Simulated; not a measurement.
Run this with the DFT code, driven from Python and show what comes out.

Script `asgeh5o_pa.py`:
```python
# -*- coding: utf-8 -*-
"""Proton affinity of AsGeH5O at one site."""

import dft as az
import numpy as np

GEOMETRY = """
O    -1.32970    0.52600   -1.29980
As   -0.48850    1.36720    0.08170
Ge    0.61120   -0.66860    0.63230
H    -2.11320    0.18970   -0.90010
H     0.68910    1.81940   -0.86410
H     1.80750   -0.34790    1.62180
H     1.23440   -1.31660   -0.63990
H    -0.31880   -1.62630    1.31240
"""


def main():
    mol = az.Crystal.molecule()
    for line in GEOMETRY.strip().splitlines():
        symbol, *xyz = line.split()
        mol = mol.atom(symbol, [float(v) for v in xyz])

    job = mol.calculation()
    job = job.basis(gaussian="def2-SVP").correlation("mp2")
    symbols = [site.symbol for site in mol.cartesian_sites]
    start = np.array([site.position_ang for site in mol.cartesian_sites], dtype=float)
    data = job.relax(force_tolerance=0.01, max_steps=100).run(threads=1, pin="off").report
    end = np.array(data["positions_ang"])

    # put the proton on the side away from the neighbours, slightly off axis
    away = sum((end[0] - end[j]) / np.linalg.norm(end[0] - end[j]) for j in [1, 3]) + np.array([0.15, 0.1, -0.2])
    proton = end[0] + 1.0 * away / np.linalg.norm(away)
    acid = az.Crystal.molecule()
    for symbol, place in zip(symbols, end):
        acid = acid.atom(symbol, place.tolist())
    acid = acid.atom("H", proton.tolist())
    protonated = acid.calculation()
    protonated = protonated.basis(gaussian="def2-SVP")
    protonated = protonated.correlation("mp2").charge(1)
    protonated = protonated.relax(force_tolerance=0.01, max_steps=80)
    after = protonated.run(threads=1, pin="off").report
    xyz = np.array(after["positions_ang"])
    reach = np.linalg.norm(xyz[:-1] - xyz[-1], axis=1)
    print(f"base {data['free_energy_ev']:.5f} eV, protonated {after['free_energy_ev']:.5f} eV")
    print(f"the proton ends {reach.min():.3f} A from {symbols[reach.argmin()]}{reach.argmin()}")
    print(f"electronic proton affinity {(data['free_energy_ev'] - after['free_energy_ev']):.3f} eV")


if __name__ == "__main__":
    main()
```

```console
$ python asgeh5o_pa.py
base -119387.00820 eV, protonated -119395.88684 eV
the proton ends 0.975 A from O0
electronic proton affinity 8.879 eV
```

Notes:
- Total energies depend on the basis set; only differences at equal settings carry meaning.
- The proton is put on one chosen atom, which needn't be the most basic site, so the molecule's proton affinity can be higher; the ends are stationary points, not checked by frequencies, and zero-point and thermal terms count only where printed.
- Hardware and time: 3.1 min on 1 thread of Arm Neoverse V1, on a shared host, peak memory 0.36 GiB.
